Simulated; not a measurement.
# SnW2: from a guess to a relaxed structure

Aim: relax a trial structure of SnW2 and see where it ends.

Computed with an electronic-structure code (DFT PBE, scalar-relativistic, plane waves, PAW, unless a step's input says otherwise).

### Step 1. The structure to begin with

Symmetry: P4/nmm, No. 129, tetragonal system. Conventional cell: a = 3.949 Å, b = 3.949 Å, c = 6.974 Å, α = 90.00°, β = 90.00°, γ = 90.00°. Around Sn (site symmetry 4mm) lie 9 W at 2.75 to 2.81 Å. W (site symmetry -4m2) is surrounded by 4 Sn at 2.75 Å and 8 W at 2.79 to 3.01 Å. Around W (site symmetry 4mm) lie 5 Sn at 2.79 to 2.81 Å and 4 W at 3.01 Å.

Coordinates:

```xyz
6
Lattice="3.9492 0.0000 0.0000 0.0000 3.9492 0.0000 0.0000 0.0000 6.9739" Properties=species:S:1:pos:R:3 pbc="T T T"
Sn    1.9746    0.0000    1.9178
Sn    0.0000    1.9746    5.0561
W     0.0000    0.0000    0.0000
W     1.9746    1.9746    0.0000
W     1.9746    0.0000    4.7074
W     0.0000    1.9746    2.2665
```

Recipe of the guess: species swapped into a database cell of Cr2As (P4/nmm, No. 129), with W on the Cr sites and Sn on the As sites. The dimensions are guesses.

### Step 2. Probe: one point on a coarse mesh

File input.yaml:

```yaml
crystal:
  lattice:
    - [3.94919575, 0.0, 0.0]
    - [0.0, 3.94919575, 0.0]
    - [0.0, 0.0, 6.97394795]
  atoms:
    - { symbol: Sn, position: [0.5, 0.0, 0.27500001] }
    - { symbol: Sn, position: [0.0, 0.5, 0.72499999] }
    - { symbol: W, position: [0.0, 0.0, 0.0] }
    - { symbol: W, position: [0.5, 0.5, 0.0] }
    - { symbol: W, position: [0.5, 0.0, 0.67500001] }
    - { symbol: W, position: [0.0, 0.5, 0.32499999] }
basis:
  ecutwfc: 420
kpoints:
  mp_grid: { grid: [4, 4, 4] }
hamiltonian:
  xc: pbe
scf:
  occupations: { method: gaussian, width: 0.1 }
  lower_state_search: "off"
output:
  forces: true
  stress: true
  eigenvalues: true
```

Run with:

```bash
$ dft run input.yaml --threads 1 --pin off --max-ram 2560MiB --backend cpu --events-out ev --progress --plain --runs-dir out
```

The program printed (excerpt; [...] marks lines left out):

```text
[...]
SCF converged after 7 iterations
Free energy (F): -53582.869881 eV
[...]
E sigma→0 (E₀):  -53582.855803 eV
Entropy (-TS):   -0.028155 eV (-4.693 meV/atom)
Fermi energy:    18.730205 eV
[...]
--- Forces (eV/Å), atoms counted from 1 ---
  atom   1  Sn     0.00000000     0.00000000     2.31388812
  atom   2  Sn     0.00000000     0.00000000    -2.31388812
  atom   3  W      0.00000000     0.00000000     0.00000000
  atom   4  W      0.00000000     0.00000000     0.00000000
  atom   5  W      0.00000000     0.00000000     1.00888722
  atom   6  W      0.00000000     0.00000000    -1.00888722
[...]
--- Stress (GPa, compression-positive) ---
        3.687879       0.000000       0.000000
        0.000000       3.687879       0.000000
        0.000000       0.000000       4.644208
  P = ⅓ Tr σ = 4.0067 GPa (40.067 kbar)
--- Band table (eV; the first three rows and the last of 18) ---
[...]
```

It took 6.3 s on 1 thread of Arm Neoverse V1, shared host; peak memory 0.38 GiB.

From the probe: pressure 4.0 GPa, largest force 2.31 eV/Å, gap on this mesh none (metal). A guess like this is first relaxed loosely on the coarse mesh.

### Step 3. Coarse relaxation

Edit input.yaml of step 2 so:

```diff
@@ -25 +25,6 @@
   eigenvalues: true
+relax:
+  adjacent_minimum: "off"
+  f_tol: 0.04
+  max_steps: 70
+  cell: { stress_tol: 0.4 }
```

Run with:

```bash
$ dft run input.yaml --threads 1 --pin off --max-ram 2560MiB --backend cpu --events-out ev --progress --plain --runs-dir out
```

The program printed:

```text
Warning: RAYON_NUM_THREADS=1 ignored (pool sized by the plan → 1); use --threads N
Engine: dft, aarch64-unknown-linux-gnu
Pseudopotentials: kind: paw
Pseudopotential: Sn, paw, valence charge 14, recommended cutoff 420 eV (normal), Sn.paw
Pseudopotential: W, paw, valence charge 14, recommended cutoff 420 eV (normal), W.paw
Functional definition: PBE
  parameter kappa = 0.804
  parameter beta = 0.06672455060314922
  exchange = pbe_x(kappa = kappa, mu = beta*pi^2/3)
  correlation = pbe_c(beta = beta)
Crystal: 6 atoms, lattice volume = 108.767 Å³
Basis set: ecut = 420 eV, 2135 PW (Γ), exchange–correlation on 54×54×96 points (8 copies of the dense FFT grid, shifted against one another)
Bands: 51, of which v1, the nominal top of the filled ones, is band 42 counted from 1 (41 counted from 0)
Symmetry: 16 space group operations
Space group: P4/nmm (ITA 129), of the structure as read, at distance tolerance 4.8e-5 Å
k-points: 18 of 64
Non-local potential: Sn, projectors of the file, l = 0: 2, l = 1: 2, l = 2: 2, l = 3: 2
Non-local potential: W, projectors of the file, l = 0: 3, l = 1: 2, l = 2: 2, l = 3: 1
PAW form: soft (Blöchl's): semilocal exchange-correlation on the pseudo side does not see the compensation charge
PAW one-centre angular grid: Sn, 590 points (default); XC on 64 Gauss nodes
PAW one-centre angular grid: W, 590 points (default); XC on 64 Gauss nodes
Initial density: superposition of atomic densities (neutral atoms: chi_scale 0, normalization atom), corrected by the library's trained network
Initial wavefunctions: pseudopotential atomic-orbital guess
Functional: x = pbe(κ = 0.804, μ = 0.2195149727645171), c = pbe(β = 0.06672455060314922)
SCF iter   1: F=—  HF=-53582.899355 eV  |F-HF|=—  |Δ(HF+E_count)|=         —  Δρ=1.09e-2  dr2=4.40e-1  ethr=1.77e-3  ⟨swp⟩=6.0  Hψ=3522  notcnv=0
preconditioner: auto → Kerker (q_TF=auto, 2.613 Å⁻¹)  [metal: Δε(μ)=0.035 eV  Ē_g=12.186 eV  σ=0.100 eV  W_gap=0.19  n_scr=36 (ndim 8)  ℏωp=25.7 eV  f_vac=0.000  D(μ)=4.43/eV (n_scr^D=38)]
SCF iter   2: F=—  HF=-53582.878215 eV  |F-HF|=—  |Δ(HF+E_count)|=   2.11e-2  Δρ=5.94e-3  dr2=1.33e-1  ethr=5.24e-4  ⟨swp⟩=1.0  Hψ=1062  notcnv=0
SCF iter   3: F=—  HF=-53582.869855 eV  |F-HF|=—  |Δ(HF+E_count)|=   8.36e-3  Δρ=6.58e-4  dr2=4.13e-4  ethr=1.58e-4  ⟨swp⟩=1.6  Hψ=907  notcnv=0
SCF iter   4: F=—  HF=-53582.869884 eV  |F-HF|=—  |Δ(HF+E_count)|=   2.87e-5  Δρ=1.52e-4  dr2=7.85e-5  ethr=4.91e-7  ⟨swp⟩=3.1  Hψ=1870  notcnv=0
SCF iter   5: F=—  HF=-53582.869881 eV  |F-HF|=—  |Δ(HF+E_count)|=   2.26e-6  Δρ=3.89e-5  dr2=2.67e-6  ethr=9.34e-8  ⟨swp⟩=2.6  Hψ=1322  notcnv=0
SCF iter   6: F=—  HF=-53582.869881 eV  |F-HF|=—  |Δ(HF+E_count)|=   5.71e-7  Δρ=1.57e-5  dr2=3.82e-7  ethr=3.18e-9  ⟨swp⟩=2.0  Hψ=1328  notcnv=0
SCF iter   7: F=-53582.869881 eV  HF=-53582.869881 eV  |F-HF|=6.08e-9  |Δ(HF+E_count)|=   3.96e-8  Δρ=3.59e-6  dr2=1.91e-8  ethr=1.19e-10  ⟨swp⟩=9.9  Hψ=3829  notcnv=0
SCF 1 converged in 7 iterations: F = -53582.869881 eV  dr2 = 1.91e-8
relax step   1: F+E_penalty+E_count = -53582.86988083 eV  Δ(F+E_penalty+E_count) = +0.000e0 eV  max|allowed force component| = 2.314e0 eV/Å  Δτ_max = 0.0000 Å  P = +4.007 GPa  Ω = 108.767 Å³  (7 SCF iters, dr2 threshold 1.00e-7 eV, accepted)
Crystal: 6 atoms, lattice volume = 111.146 Å³
Basis set: ecut = 420 eV, 2183 PW (Γ), exchange–correlation on 54×54×96 points (8 copies of the dense FFT grid, shifted against one another)
Initial density: handed on by an earlier stage of this run
Initial wavefunctions: those handed on with the density
SCF iter   1: F=—  HF=-53583.873668 eV  |F-HF|=—  |Δ(HF+E_count)|=         —  Δρ=3.13e-2  dr2=4.29e0  ethr=3.10e-3  ⟨swp⟩=8.2  Hψ=3527  notcnv=0
preconditioner: auto → Kerker (q_TF=auto, 2.604 Å⁻¹)  [metal: Δε(μ)=0.045 eV  Ē_g=12.144 eV  σ=0.100 eV  W_gap=0.25  n_scr=36 (ndim 8)  ℏωp=25.4 eV  f_vac=0.000  D(μ)=8.89/eV (n_scr^D=108)]
SCF iter   2: F=—  HF=-53583.646755 eV  |F-HF|=—  |Δ(HF+E_count)|=   2.27e-1  Δρ=1.47e-2  dr2=1.07e0  ethr=3.10e-3  ⟨swp⟩=1.0  Hψ=1062  notcnv=0
SCF iter   3: F=—  HF=-53583.576451 eV  |F-HF|=—  |Δ(HF+E_count)|=   7.03e-2  Δρ=2.32e-3  dr2=7.85e-3  ethr=1.27e-3  ⟨swp⟩=2.0  Hψ=990  notcnv=0  defer=14
SCF iter   4: F=—  HF=-53583.576175 eV  |F-HF|=—  |Δ(HF+E_count)|=   2.76e-4  Δρ=5.56e-4  dr2=6.93e-4  ethr=9.35e-6  ⟨swp⟩=2.2  Hψ=1373  notcnv=0  defer=17
SCF iter   5: F=—  HF=-53583.576018 eV  |F-HF|=—  |Δ(HF+E_count)|=   1.57e-4  Δρ=1.64e-4  dr2=8.66e-5  ethr=8.25e-7  ⟨swp⟩=2.1  Hψ=1213  notcnv=0  defer=17
SCF iter   6: F=—  HF=-53583.575984 eV  |F-HF|=—  |Δ(HF+E_count)|=   3.45e-5  Δρ=6.04e-5  dr2=6.61e-6  ethr=1.03e-7  ⟨swp⟩=2.1  Hψ=1205  notcnv=0  defer=30
SCF iter   7: F=-53583.575982 eV  HF=-53583.575983 eV  |F-HF|=1.43e-7  |Δ(HF+E_count)|=   1.05e-6  Δρ=1.75e-5  dr2=4.71e-7  ethr=7.14e-10  ⟨swp⟩=10.9  Hψ=4196  notcnv=0
SCF 2 converged in 7 iterations: F = -53583.575982 eV  dr2 = 4.71e-7
relax step   2: F+E_penalty+E_count = -53583.57598237 eV  Δ(F+E_penalty+E_count) = -7.061e-1 eV  max|allowed force component| = 1.274e0 eV/Å  Δτ_max = 0.1975 Å  P = -1.025 GPa  Ω = 111.146 Å³  energy of the carried Pulay correction = -1.271e-3 eV  (7 SCF iters, dr2 threshold 6.00e-7 eV, accepted)
Crystal: 6 atoms, lattice volume = 107.863 Å³
Basis set: ecut = 420 eV, 2103 PW (Γ), exchange–correlation on 54×54×96 points (8 copies of the dense FFT grid, shifted against one another)
iter 1 solved again at ethr=3.38e-4 eV; its pass at ethr=3.10e-3 eV (dr2=2.84e-1 eV) is discarded
SCF iter   1: F=—  HF=-53584.093949 eV  |F-HF|=—  |Δ(HF+E_count)|=         —  Δρ=2.06e-2  dr2=2.85e-1  ethr=3.38e-4  ⟨swp⟩=1.0  Hψ=5030  notcnv=0
preconditioner: auto → Kerker (q_TF=auto, 2.617 Å⁻¹)  [metal: Δε(μ)=0.011 eV  Ē_g=12.288 eV  σ=0.100 eV  W_gap=0.06  n_scr=36 (ndim 8)  ℏωp=25.8 eV  f_vac=0.000  D(μ)=5.99/eV (n_scr^D=50)]
SCF iter   2: F=—  HF=-53584.063717 eV  |F-HF|=—  |Δ(HF+E_count)|=   3.02e-2  Δρ=1.21e-2  dr2=1.20e-1  ethr=3.38e-4  ⟨swp⟩=1.0  Hψ=918  notcnv=0
SCF iter   3: F=—  HF=-53584.044788 eV  |F-HF|=—  |Δ(HF+E_count)|=   1.89e-2  Δρ=1.19e-3  dr2=2.75e-3  ethr=1.42e-4  ⟨swp⟩=2.0  Hψ=1188  notcnv=0
SCF iter   4: F=—  HF=-53584.044521 eV  |F-HF|=—  |Δ(HF+E_count)|=   2.67e-4  Δρ=2.58e-4  dr2=1.30e-4  ethr=3.27e-6  ⟨swp⟩=2.0  Hψ=1184  notcnv=0
SCF iter   5: F=—  HF=-53584.044517 eV  |F-HF|=—  |Δ(HF+E_count)|=   4.20e-6  Δρ=9.55e-5  dr2=1.55e-5  ethr=1.55e-7  ⟨swp⟩=2.0  Hψ=1369  notcnv=0
SCF iter   6: F=—  HF=-53584.044515 eV  |F-HF|=—  |Δ(HF+E_count)|=   1.78e-6  Δρ=2.95e-5  dr2=1.77e-6  ethr=1.85e-8  ⟨swp⟩=2.0  Hψ=1361  notcnv=0
SCF iter   7: F=-53584.044515 eV  HF=-53584.044515 eV  |F-HF|=4.83e-8  |Δ(HF+E_count)|=   1.17e-7  Δρ=8.00e-6  dr2=1.10e-7  ethr=7.14e-10  ⟨swp⟩=7.3  Hψ=3632  notcnv=0
SCF 3 converged in 7 iterations: F = -53584.044515 eV  dr2 = 1.10e-7
relax step   3: F+E_penalty+E_count = -53584.04451522 eV  Δ(F+E_penalty+E_count) = -4.685e-1 eV  max|allowed force component| = 6.089e-1 eV/Å  Δτ_max = 0.1975 Å  P = +10.662 GPa  Ω = 107.863 Å³  energy of the carried Pulay correction = +4.901e-4 eV  (7 SCF iters, dr2 threshold 6.00e-7 eV, accepted)
[... 11 lines left out ...]
relax step   4: F+E_penalty+E_count = -53584.65072553 eV  Δ(F+E_penalty+E_count) = -6.062e-1 eV  max|allowed force component| = 2.360e-1 eV/Å  Δτ_max = 0.1968 Å  P = +11.049 GPa  Ω = 111.423 Å³  energy of the carried Pulay correction = -1.417e-3 eV  (6 SCF iters, dr2 threshold 6.00e-7 eV, accepted)
[... 12 lines left out ...]
relax step   5: F+E_penalty+E_count = -53584.88945368 eV  Δ(F+E_penalty+E_count) = -2.387e-1 eV  max|allowed force component| = 2.428e-1 eV/Å  Δτ_max = 0.1292 Å  P = -2.893 GPa  Ω = 123.150 Å³  energy of the carried Pulay correction = -7.285e-3 eV  (6 SCF iters, dr2 threshold 6.00e-7 eV, accepted)
[... 13 lines left out ...]
relax step   6: F+E_penalty+E_count = -53584.94660298 eV  Δ(F+E_penalty+E_count) = -5.715e-2 eV  max|allowed force component| = 4.024e-2 eV/Å  Δτ_max = 0.0602 Å  P = +0.186 GPa  Ω = 119.472 Å³  energy of the carried Pulay correction = -5.509e-3 eV  (7 SCF iters, dr2 threshold 6.00e-7 eV, accepted)
[... 12 lines left out ...]
relax step   7: F+E_penalty+E_count = -53584.94683417 eV  Δ(F+E_penalty+E_count) = -2.312e-4 eV  max|allowed force component| = 7.823e-3 eV/Å  Δτ_max = 0.0052 Å  P = -0.005 GPa  Ω = 119.656 Å³  energy of the carried Pulay correction = -5.600e-3 eV  (6 SCF iters, dr2 threshold 1.01e-7 eV, accepted)
Basis set: ecut = 420 eV, 2319 PW (Γ), exchange–correlation on 60×60×90 points (8 copies of the dense FFT grid, shifted against one another)
Initial wavefunctions: pseudopotential atomic-orbital guess (no wavefunctions were taken with the density)
iter 1 solved again at ethr=4.63e-8 eV; its pass at ethr=3.10e-3 eV (dr2=3.89e-5 eV) is discarded
SCF iter   1: F=—  HF=-53584.952102 eV  |F-HF|=—  |Δ(HF+E_count)|=         —  Δρ=2.88e-4  dr2=6.82e-6  ethr=4.63e-8  ⟨swp⟩=3.9  Hψ=6027  notcnv=0
preconditioner: auto → Kerker (q_TF=auto, 2.572 Å⁻¹)  [metal: Δε(μ)=0.102 eV  Ē_g=12.167 eV  σ=0.100 eV  W_gap=0.43  n_scr=36 (ndim 8)  ℏωp=24.5 eV  f_vac=0.000  D(μ)=3.84/eV (n_scr^D=36)]
SCF iter   2: F=—  HF=-53584.952136 eV  |F-HF|=—  |Δ(HF+E_count)|=   3.34e-5  Δρ=1.49e-4  dr2=1.95e-6  ethr=8.12e-9  ⟨swp⟩=2.0  Hψ=1414  notcnv=0
SCF iter   3: F=—  HF=-53584.952172 eV  |F-HF|=—  |Δ(HF+E_count)|=   3.66e-5  Δρ=8.70e-6  dr2=2.29e-8  ethr=2.32e-9  ⟨swp⟩=2.5  Hψ=1548  notcnv=0
iter 4 did not close the SCF: its close was put off for the readings that it lacked (scf_convergence_deferred on its scf_iter line)
SCF iter   4: F=-53584.952172 eV  HF=-53584.952172 eV  |F-HF|=1.09e-9  |Δ(HF+E_count)|=   3.85e-8  Δρ=1.81e-6  dr2=2.77e-9  ethr=2.72e-11  ⟨swp⟩=2.2  Hψ=1317  notcnv=0
iter 5 did not close the SCF: its close was put off for the readings that it lacked (scf_convergence_deferred on its scf_iter line)
SCF iter   5: F=-53584.952172 eV  HF=-53584.952172 eV  |F-HF|=3.64e-11  |Δ(HF+E_count)|=   2.34e-9  Δρ=2.45e-7  dr2=1.06e-10  ethr=3.30e-12  ⟨swp⟩=2.1  Hψ=1311  notcnv=0
SCF iter   6: F=-53584.952172 eV  HF=-53584.952172 eV  |F-HF|=7.28e-12  |Δ(HF+E_count)|=  7.28e-12  Δρ=7.25e-8  dr2=1.30e-11  ethr=1.00e-12  ⟨swp⟩=2.3  Hψ=2208  notcnv=0
SCF 8 converged in 6 iterations: F = -53584.952172 eV  dr2 = 1.30e-11
relax step   8: F+E_penalty+E_count = -53584.95217220 eV  Δ(F+E_penalty+E_count) = -5.338e-3 eV  max|allowed force component| = 6.884e-3 eV/Å  Δτ_max = 0.0000 Å  P = -0.023 GPa  Ω = 119.656 Å³  stress off target by 8.55e-2 GPa  SCF on the basis re-selected at this cell (its energy is not comparable with the rows above)  (6 SCF iters)
basis re-selected at this cell: Δ(F+E_penalty+E_count) = -5.338e-3 eV, ΔP = -0.017 GPa vs the last step (what re-selecting the basis moved, of the pressure what is left beyond the Pulay correction that the steps carried, after the strain that the cell walked since its last selection, with what the two solves' SCF thresholds leave and, on support functions, any second-order correction that the steps lacked; it is no measure of the basis error at this ecutwfc). The dense FFT grid was sized anew with the basis: this SCF ran on 30×30×45 points, the steps before it on 27×27×48, so part of this shift can come from that change (see relax.cell in the input reference). This SCF's stress stands 8.55e-2 GPa from its target on what of the cell is left free (relax.cell.stress_tol is 4.00e-1 GPa) and its largest allowed force component is 6.88e-3 eV/Å (relax.f_tol is 4.00e-2 eV/Å): within both
SCF converged after 6 iterations
Free energy (F): -53584.952172 eV
Harris-Foulkes:  -53584.952172 eV  (|F-HF|=7.28e-12)
Internal energy: -53584.932995 eV  (E = F + TS)
E sigma→0 (E₀):  -53584.942584 eV
Entropy (-TS):   -0.019177 eV (-3.196 meV/atom)
Fermi energy:    16.680864 eV
--- Per-component energies (eV) ---
  E_band       = -633.391382
  E_kinetic    = 2172.683951
  E_local      = -5013.631093  (includes V_loc(G=0)·N_el)
  E_nonlocal   = -55.598352
  E_hartree    = 2313.002338
  E_xc         = -1828.882049
  E_vxc        = -1142.754842  (∫ρ·V_xc dr)
  E_paw        = -42529.030234  (= ΣΔE_a)
  E_vpaw       = -1220.095595  (= ΣTr[D̂ρ^β])
  E_aug_tail   = -0.000228  (compensation charges beyond the density's cutoff)
  E_ewald      = -8643.477329
  E_smearing   = -0.019177  (= −TS)
  E_closure    = -0.000000  (closes the sum)
  Σ components = -53584.952172   (vs F -53584.952172, Δ=0.00e0)
--- Forces (eV/Å), atoms counted from 1 ---
  atom   1  Sn     0.00000000     0.00000000     0.00688353
  atom   2  Sn     0.00000000     0.00000000    -0.00688353
  atom   3  W      0.00000000     0.00000000     0.00000000
  atom   4  W      0.00000000     0.00000000     0.00000000
  atom   5  W      0.00000000     0.00000000    -0.00167820
  atom   6  W      0.00000000     0.00000000     0.00167820
  max |Σ_I F_I| component: 4.16e-17 eV/Å
--- Stress (GPa, compression-positive) ---
        0.008947       0.000000       0.000000
        0.000000       0.008947       0.000000
        0.000000       0.000000      -0.085533
  P = ⅓ Tr σ = -0.0225 GPa (-0.225 kbar)
--- Band table (eV; the first three rows and the last of 18) ---
  k-point 0: bands = ["-57.1444", "-57.0643", "-56.9739", "-56.9292", "-21.8204", "-21.8204", "-21.6956", "-21.5082", "-21.5082", "-21.3629", "-21.2885", "-21.0207", "-20.9553", "-20.9553", "-20.9394", "-20.9394", "-4.5693", "-4.5500", "-4.5427", "-4.5416", "-4.5269", "-4.5269", "-4.5262", "-4.5239", "-4.4977", "-4.4977", "6.3086", "8.7741", "11.0526", "12.5312", "12.7765", "13.2305", "13.3341", "13.5104", "13.5104", "14.7339", "14.7339", "15.2395", "16.0949", "16.3391", "16.3391", "16.4573", "17.2665", "17.2665", "18.2112", "18.2112", "18.2406", "18.8524", "18.9192", "19.3196", "20.1547"]
  k-point 1: bands = ["-57.1444", "-57.0643", "-56.9739", "-56.9291", "-21.8203", "-21.8203", "-21.6956", "-21.5084", "-21.5084", "-21.3629", "-21.2872", "-21.0222", "-20.9550", "-20.9550", "-20.9395", "-20.9395", "-4.5690", "-4.5479", "-4.5419", "-4.5410", "-4.5284", "-4.5284", "-4.5283", "-4.5225", "-4.4963", "-4.4963", "6.5698", "8.2680", "11.0359", "12.1692", "12.7807", "13.3056", "13.5480", "13.5480", "14.1875", "14.8863", "14.8863", "15.0945", "15.8937", "15.9545", "15.9545", "16.3992", "16.9996", "16.9996", "18.3241", "18.5731", "18.8178", "18.8178", "19.2324", "19.9581", "20.2312"]
  k-point 2: bands = ["-57.1444", "-57.0643", "-56.9740", "-56.9291", "-21.8202", "-21.8202", "-21.6957", "-21.5087", "-21.5087", "-21.3629", "-21.2860", "-21.0236", "-20.9547", "-20.9547", "-20.9396", "-20.9396", "-4.5687", "-4.5452", "-4.5422", "-4.5394", "-4.5309", "-4.5298", "-4.5298", "-4.5211", "-4.4951", "-4.4951", "7.2969", "7.3091", "11.4203", "11.5249", "12.7851", "13.3924", "13.5890", "13.5890", "14.9400", "15.0287", "15.1723", "15.1723", "15.5106", "15.5106", "15.7213", "16.3453", "16.7813", "16.7813", "18.4038", "18.9176", "19.1665", "19.3918", "19.3918", "19.4329", "20.2857"]
  k-point 17: bands = ["-57.0823", "-57.0823", "-56.9738", "-56.9738", "-21.8727", "-21.8727", "-21.7709", "-21.7709", "-21.2729", "-21.2729", "-21.1511", "-21.1511", "-20.9600", "-20.9600", "-20.8869", "-20.8869", "-4.5643", "-4.5643", "-4.5335", "-4.5335", "-4.5191", "-4.5191", "-4.5120", "-4.5120", "-4.4982", "-4.4982", "8.8478", "8.8478", "11.7078", "11.7078", "12.8287", "12.8287", "13.2656", "13.2656", "14.0452", "14.0452", "14.2987", "14.2987", "15.4046", "15.4046", "15.5597", "15.5597", "17.5173", "17.5173", "17.8079", "17.8079", "18.6016", "18.6016", "18.9148", "18.9148", "20.3686"]
--- Relaxed structure (7 steps of the walk, 7 accepted, 1 SCFs on fresh bases) ---
  F+E_penalty+E_count = -53584.95217220 eV   max|allowed force component| = 6.884e-3 eV/Å   (the final SCF, on the basis selected at the relaxed cell)
  cell:  # Å, volume = 119.6564 Å³
    - [4.253438450536766, 2.688814987462862e-33, 0.0]
    - [1.4141175119249127e-33, 4.253438450536766, 0.0]
    - [0.0, 0.0, 6.613871845365322]
  atoms:
    - { symbol: Sn, position: [0.5, -3.162277277123065e-35, 0.32842766461282735] }
    - { symbol: Sn, position: [-5.146003022852475e-34, 0.5, 0.6715723353871728] }
    - { symbol: W, position: [6.8782705754612534e-34, 1.790687132828724e-35, -1.3266314295538968e-18] }
    - { symbol: W, position: [0.5, 0.5, -1.3266314295538968e-18] }
    - { symbol: W, position: [0.5, 1.8668865852895196e-35, 0.7600555256300742] }
    - { symbol: W, position: [-1.4579495237499114e-34, 0.5, 0.2399444743699256] }
```

It took 58 s on 1 thread of Arm Neoverse V1, shared host; peak memory 0.41 GiB.

Step by step:

```
step  E - E(step 1) (eV/cell)  largest force component (eV/Å)  pressure (GPa)  volume (Å³)
   1                   0.0000                          2.3139            4.01       108.77
   2                  -0.7061                          1.2740           -1.03       111.15
   3                  -1.1746                          0.6089           10.66       107.86
   4                  -1.7808                          0.2360           11.05       111.42
   5                  -2.0196                          0.2428           -2.89       123.15
   6                  -2.0767                          0.0402            0.19       119.47
   7                  -2.0770                          0.0078           -0.01       119.66
   8                  -2.0823                          0.0069           -0.02       119.66
```

Step 1 is the start. Step 8 repeats the geometry before it on a plane-wave basis chosen anew for that cell, so its energy need not be comparable with the rows above.

|  | before | after | change |
| --- | --- | --- | --- |
| a (Å) | 3.949 | 4.253 | +7.7 % |
| b (Å) | 3.949 | 4.253 | +7.7 % |
| c (Å) | 6.974 | 6.614 | -5.2 % |
| volume (Å³/atom) | 18.13 | 19.94 | +10.0 % |
| shortest distance (Å) | 2.753 | 2.654 | -3.6 % |
| space group (0.01 Å) | P4/nmm | P4/nmm | same |

The run keeps the 16 symmetry operations of the start, so it could not have lowered the symmetry.

(Continued in part 2 of 3.)
